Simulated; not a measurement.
**HgI2 (HgI₂): an energy map over bond length Hg1–I2 and bond length Hg1–I3**

How does the energy of HgI2 (HgI₂) change over two coordinates at once? A grid of runs gives the map.

The runs use an electronic-structure code; RKS PBE-D4/def2-TZVP.

### Step 1. The starting structure

3 atoms, charge 0, spin multiplicity 1.

Atoms are counted from 1 here; the program's logs count them from 0.

Bond lengths: Hg1–I2 2.588 Å, Hg1–I3 2.590 Å. Angles: I2–Hg1–I3 180.0°.

As a file:

```mol
HgI2
  3D, bonds by distance, orders not assigned

  3  2  0  0  0  0  0  0  0  0999 V2000
    0.0001    0.0001    0.0009 Hg  0  0
   -0.0170   -0.0213    2.5884 I   0  0
    0.0169    0.0213   -2.5894 I   0  0
  1  2  8  0
  1  3  8  0
M  END
```

### Step 2. The minimum at this level

Contents of input.yaml:

```yaml
crystal:
  periodic: [false, false, false]
  atoms:
    - { symbol: Hg, position_ang: [0.00011, 6.0e-05, 0.00092] }
    - { symbol: I, position_ang: [-0.01705, -0.02131, 2.58843] }
    - { symbol: I, position_ang: [0.01695, 0.02126, -2.58935] }
basis:
  gaussian: { orbitals: def2-TZVP }
hamiltonian:
  xc: pbe
  dispersion: d4
output:
  forces: true
relax:
  f_tol: 0.003
  max_steps: 120
```

The run is started by

```console
$ dft run input.yaml --threads 1 --pin off --max-ram 2560MiB --backend cpu --events-out ev --progress --plain --runs-dir out
```

What it wrote (excerpt; [...] marks lines left out):

```text
Warning: RAYON_NUM_THREADS=1 ignored (pool sized by the plan → 1); use --threads N
[...]
Functional definition: PBE
[...]
1124 factors; their error is unknown
[...]
mean field -20381.66805860 eV, -749.0124859627 hartree, gradient 6.6e-5 eV, S^2 0.000000; 0 other end points of the search recorded, 0 dependent functions left out
[...]
reference -20381.66809297 eV, -749.0124872258 hartree; 35, 35 occupied and 108, 108 virtual orbitals, 1124 factors
relax step   1: F+E_penalty+E_count = -20381.77757869 eV  Δ(F+E_penalty+E_count) = +0.000e0 eV  max|allowed force component| = 1.497e-1 eV/Å  Δτ_max = 0.0000 Å  (27 SCF iters, accepted)
[...]
relax step   2: F+E_penalty+E_count = -20381.77890806 eV  Δ(F+E_penalty+E_count) = -1.329e-3 eV  max|allowed force component| = 7.252e-2 eV/Å  Δτ_max = 0.0203 Å  (30 SCF iters, accepted)
[...]
relax step   3: F+E_penalty+E_count = -20381.77934372 eV  Δ(F+E_penalty+E_count) = -4.357e-4 eV  max|allowed force component| = 2.343e-3 eV/Å  Δτ_max = 0.0066 Å  (31 SCF iters, accepted)
1124 factors; their error is unknown
mean field -20381.67031737 eV, -749.0125689711 hartree, gradient 1.3e-5 eV, S^2 0.000000; 1 other end points of the search recorded, 0 dependent functions left out
[...]
reference -20381.67035181 eV, -749.0125702365 hartree; 35, 35 occupied and 108, 108 virtual orbitals, 1124 factors
Total energy: -20381.77937816 eV, -749.0165768810 hartree
Atom 0 at     0.000020     0.000013    -0.000025 Å, force    -0.000029    -0.000020     0.000748 eV/Å
Atom 1 at    -0.017092    -0.021395     2.602141 Å, force     0.000027     0.000026    -0.002343 eV/Å
Atom 2 at     0.017082     0.021393    -2.602116 Å, force     0.000001    -0.000006     0.001595 eV/Å
Dipole moment:     0.000005     0.000003    -0.000057 e Å
```

Wall time 15 s (1 thread of Arm Neoverse V2, shared host); peak memory 0.17 GiB.

Energy and force along the way:

```csv
step,energy from step 1 (eV),largest force component (eV/Å)
1,0.0000,0.1497
2,-0.0013,0.0725
3,-0.0018,0.0023
```

Bond lengths before and after, largest changes first:

```
  bond  before (Å)  after (Å)  change (Å)
Hg1–I2       2.588      2.602      +0.015
Hg1–I3       2.590      2.602      +0.012
```

### Step 3. Plan of the scan

- bond length Hg1–I2: 13 values from 2.134 to 3.903 Å
- bond length Hg1–I3: 13 values from 2.238 to 3.643 Å

Nothing else is relaxed (all other coordinates rigid). Energies count from the relaxed molecule at the same level.

Of the runs on the grid, 3 are shown in the steps below; the others differ only in the two coordinates.

### Step 4. Grid point bond length Hg1–I2 = 3.609 Å, bond length Hg1–I3 = 2.472 Å

Contents of input.yaml:

```yaml
crystal:
  periodic: [false, false, false]
  atoms:
    - { symbol: Hg, position_ang: [2.0e-05, 1.3e-05, -2.5e-05] }
    - { symbol: I, position_ang: [-0.023711, -0.029677, 3.608775] }
    - { symbol: I, position_ang: [0.016228, 0.020323, -2.471888] }
basis:
  gaussian: { orbitals: def2-TZVP }
hamiltonian:
  xc: pbe
  dispersion: d4
output:
  forces: true
```

The run is started by

```console
$ dft run input.yaml --threads 1 --pin off --max-ram 2560MiB --backend cpu --events-out ev --progress --plain --runs-dir out
```

What it wrote (excerpt; [...] marks lines left out):

```text
Warning: RAYON_NUM_THREADS=1 ignored (pool sized by the plan → 1); use --threads N
[...]
[... 1 set-up line as earlier in the session ...]
[...]
1124 factors; their error is unknown
[...]
mean field -20379.96159830 eV, -748.9497747033 hartree, gradient 3.2e-5 eV, S^2 0.000000; 0 other end points of the search recorded, 0 dependent functions left out
[...]
reference -20379.96163482 eV, -748.9497760455 hartree; 35, 35 occupied and 108, 108 virtual orbitals, 1124 factors
Total energy: -20380.05366700 eV, -748.9531581657 hartree
Atom 0 at     0.000020     0.000013    -0.000025 Å, force    -0.023545    -0.029476     3.584525 eV/Å
Atom 1 at    -0.023711    -0.029677     3.608775 Å, force     0.010874     0.013601    -1.652959 eV/Å
Atom 2 at     0.016228     0.020323    -2.471888 Å, force     0.012672     0.015874    -1.931566 eV/Å
Dipole moment:     0.005121     0.006406    -0.778513 e Å
```

It took 3.8 s on 1 thread of Arm Neoverse V2, shared host; peak memory 0.16 GiB.

That is 40 kcal/mol from the zero.

### Step 5. Point bond length Hg1–I2 = 2.576 Å, bond length Hg1–I3 = 2.706 Å

Contents of input.yaml:

```yaml
crystal:
  periodic: [false, false, false]
  atoms:
    - { symbol: Hg, position_ang: [2.0e-05, 1.3e-05, -2.5e-05] }
    - { symbol: I, position_ang: [-0.016919, -0.021179, 2.575832] }
    - { symbol: I, position_ang: [0.017763, 0.022245, -2.705875] }
basis:
  gaussian: { orbitals: def2-TZVP }
hamiltonian:
  xc: pbe
  dispersion: d4
output:
  forces: true
```

The run is started by

```console
$ dft run input.yaml --threads 1 --pin off --max-ram 2560MiB --backend cpu --events-out ev --progress --plain --runs-dir out
```

What it wrote (excerpt; [...] marks lines left out):

```text
Warning: RAYON_NUM_THREADS=1 ignored (pool sized by the plan → 1); use --threads N
[...]
[... 1 set-up line as earlier in the session ...]
[...]
1124 factors; their error is unknown
[...]
mean field -20381.62097723 eV, -749.0107557542 hartree, gradient 2.9e-5 eV, S^2 0.000000; 0 other end points of the search recorded, 0 dependent functions left out
[...]
reference -20381.62101185 eV, -749.0107570266 hartree; 35, 35 occupied and 108, 108 virtual orbitals, 1124 factors
Total energy: -20381.72861530 eV, -749.0147113805 hartree
Atom 0 at     0.000020     0.000013    -0.000025 Å, force     0.007364     0.009238    -1.125626 eV/Å
Atom 1 at    -0.016919    -0.021179     2.575832 Å, force    -0.001824    -0.002289     0.279059 eV/Å
Atom 2 at     0.017763     0.022245    -2.705875 Å, force    -0.005540    -0.006949     0.846567 eV/Å
Dipole moment:    -0.000652    -0.000820     0.100133 e Å
```

It took 3.7 s on 1 thread of Arm Neoverse V2, shared host; peak memory 0.17 GiB.

That is 1.2 kcal/mol from the zero.

### Step 6. The run at bond length Hg1–I2 = 2.134 Å, bond length Hg1–I3 = 3.058 Å

Contents of input.yaml:

```yaml
crystal:
  periodic: [false, false, false]
  atoms:
    - { symbol: Hg, position_ang: [2.0e-05, 1.3e-05, -2.5e-05] }
    - { symbol: I, position_ang: [-0.014012, -0.017543, 2.133857] }
    - { symbol: I, position_ang: [0.020071, 0.025137, -3.057856] }
basis:
  gaussian: { orbitals: def2-TZVP }
hamiltonian:
  xc: pbe
  dispersion: d4
output:
  forces: true
```

The run is started by

```console
$ dft run input.yaml --threads 1 --pin off --max-ram 2560MiB --backend cpu --events-out ev --progress --plain --runs-dir out
```

What it wrote (excerpt; [...] marks lines left out):

```text
Warning: RAYON_NUM_THREADS=1 ignored (pool sized by the plan → 1); use --threads N
[...]
[... 1 set-up line as earlier in the session ...]
[...]
1124 factors; their error is unknown
[...]
mean field -20378.87268720 eV, -748.9097579586 hartree, gradient 4.9e-5 eV, S^2 0.000000; 0 other end points of the search recorded, 0 dependent functions left out
[...]
reference -20378.87272204 eV, -748.9097592388 hartree; 35, 35 occupied and 108, 108 virtual orbitals, 1124 factors
Total energy: -20378.98079396 eV, -748.9137308087 hartree
Atom 0 at     0.000020     0.000013    -0.000025 Å, force     0.098784     0.123632   -15.031382 eV/Å
Atom 1 at    -0.014012    -0.017543     2.133857 Å, force    -0.086027    -0.107640    13.084350 eV/Å
Atom 2 at     0.020071     0.025137    -3.057856 Å, force    -0.012758    -0.015992     1.947032 eV/Å
Dipole moment:    -0.004572    -0.005729     0.697289 e Å
```

It took 3.4 s on 1 thread of Arm Neoverse V2, shared host; peak memory 0.17 GiB.

That is 65 kcal/mol from the zero.

### Step 7. The map

138 points were computed, and 31 have no value (skipped by design, atoms too close, or no result). Energies in kcal/mol, from the relaxed molecule at the same level:

```
bond length Hg1–I3 (Å) ↓, bond length Hg1–I2 (Å) →  2.134  2.281  2.429  2.576  2.724  2.871  3.019  3.166  3.314  3.461  3.609  3.756  3.903
                                             3.643     91     58     43     38     38     41     45     50     55     59     63     67     70
                                             3.526     86      –     39     34     34      –     42      –     51      –     60      –     67
                                             3.409     81     49     34     29     29     33     37     43     48     52     57     60     64
                                             3.292     75      –     29      –     25      –     33      –     44      –     53      –     61
                                             3.175     70     38     23     19     20     23     28     34     39     45     49     54     57
                                             3.058     65      –     18      –     15     18     24      –     35      –     46     50     54
                                             2.941     60     28     13      9     10     14     19     25     31     37     42     47     51
                                             2.823     55      –      9      –      6      –     15      –     28     33     39      –     48
                                             2.706     52     20      5      1      3      7     13     19     25     31     37     42     46
                                             2.589     52      –      4      –      1      –     12      –     25      –     37      –     46
                                             2.472     55     22      7      2      4      8     14     21     28     34     40     45     50
                                             2.355     64     30     15      –     11      –     22      –     35      –     48      –     58
                                             2.238     82     48     32     26     28     32     38     45     52     58     64     70     75
```

On the same grid, dipole moment (D):

| bond length Hg1–I3 (Å) ↓, bond length Hg1–I2 (Å) → | 2.134 | 2.281 | 2.429 | 2.576 | 2.724 | 2.871 | 3.019 | 3.166 | 3.314 | 3.461 | 3.609 | 3.756 | 3.903 |
| --- | --- | --- | --- | --- | --- | --- | --- | --- | --- | --- | --- | --- | --- |
| 3.643 | 5.37 | 4.72 | 4.02 | 3.33 | 2.66 | 2.05 | 1.51 | 1.04 | 0.65 | 0.33 | 0.06 | 0.17 | 0.35 |
| 3.526 | 5.01 | – | 3.73 | 3.06 | 2.42 | – | 1.29 | – | 0.45 | – | 0.15 | – | 0.55 |
| 3.409 | 4.63 | 4.05 | 3.42 | 2.77 | 2.15 | 1.57 | 1.05 | 0.60 | 0.21 | 0.11 | 0.38 | 0.60 | 0.79 |
| 3.292 | 4.23 | – | 3.07 | – | 1.85 | – | 0.78 | – | 0.05 | – | 0.65 | – | 1.07 |
| 3.175 | 3.80 | 3.28 | 2.70 | 2.11 | 1.52 | 0.97 | 0.47 | 0.03 | 0.36 | 0.68 | 0.96 | 1.19 | 1.39 |
| 3.058 | 3.35 | – | 2.31 | – | 1.16 | 0.62 | 0.12 | – | 0.71 | – | 1.32 | 1.56 | 1.76 |
| 2.941 | 2.89 | 2.42 | 1.89 | 1.33 | 0.77 | 0.24 | 0.26 | 0.70 | 1.09 | 1.43 | 1.72 | 1.97 | 2.19 |
| 2.823 | 2.41 | – | 1.45 | – | 0.36 | – | 0.67 | – | 1.52 | 1.87 | 2.18 | – | 2.67 |
| 2.706 | 1.94 | 1.51 | 1.01 | 0.48 | 0.07 | 0.60 | 1.10 | 1.56 | 1.98 | 2.35 | 2.67 | 2.95 | 3.19 |
| 2.589 | 1.48 | – | 0.57 | – | 0.50 | – | 1.55 | – | 2.46 | – | 3.19 | – | 3.76 |
| 2.472 | 1.04 | 0.63 | 0.15 | 0.38 | 0.93 | 1.47 | 2.01 | 2.50 | 2.96 | 3.37 | 3.74 | 4.07 | 4.36 |
| 2.355 | 0.63 | 0.23 | 0.25 | – | 1.34 | – | 2.45 | – | 3.45 | – | 4.29 | – | 4.96 |
| 2.238 | 0.27 | 0.13 | 0.61 | 1.14 | 1.71 | 2.29 | 2.86 | 3.40 | 3.92 | 4.39 | 4.82 | 5.21 | 5.56 |

### Step 8. Outcome

| quantity | value |
| --- | --- |
| lowest point | bond length Hg1–I2 = 2.576 Å, bond length Hg1–I3 = 2.706 Å, 1.2 kcal/mol |
| highest computed point (blank points may lie higher) | bond length Hg1–I2 = 2.134 Å, bond length Hg1–I3 = 3.643 Å, 89 kcal/mol above the lowest |
| dipole moment (D) | 0.03 at bond length Hg1–I2 = 3.166 Å, bond length Hg1–I3 = 3.175 Å to 5.56 at bond length Hg1–I2 = 3.903 Å, bond length Hg1–I3 = 2.238 Å; 0.48 at the lowest point |
| time for the whole task | 14 min on 1 thread, shared host |

The lowest computed point is at bond length Hg1–I2 = 2.576 Å, bond length Hg1–I3 = 2.706 Å, 1.2 kcal/mol from the relaxed molecule at the same level. The smooth surface has its minimum beside a grid point that was not computed. The highest computed point, bond length Hg1–I2 = 2.134 Å, bond length Hg1–I3 = 3.643 Å, lies 89 kcal/mol above the lowest.
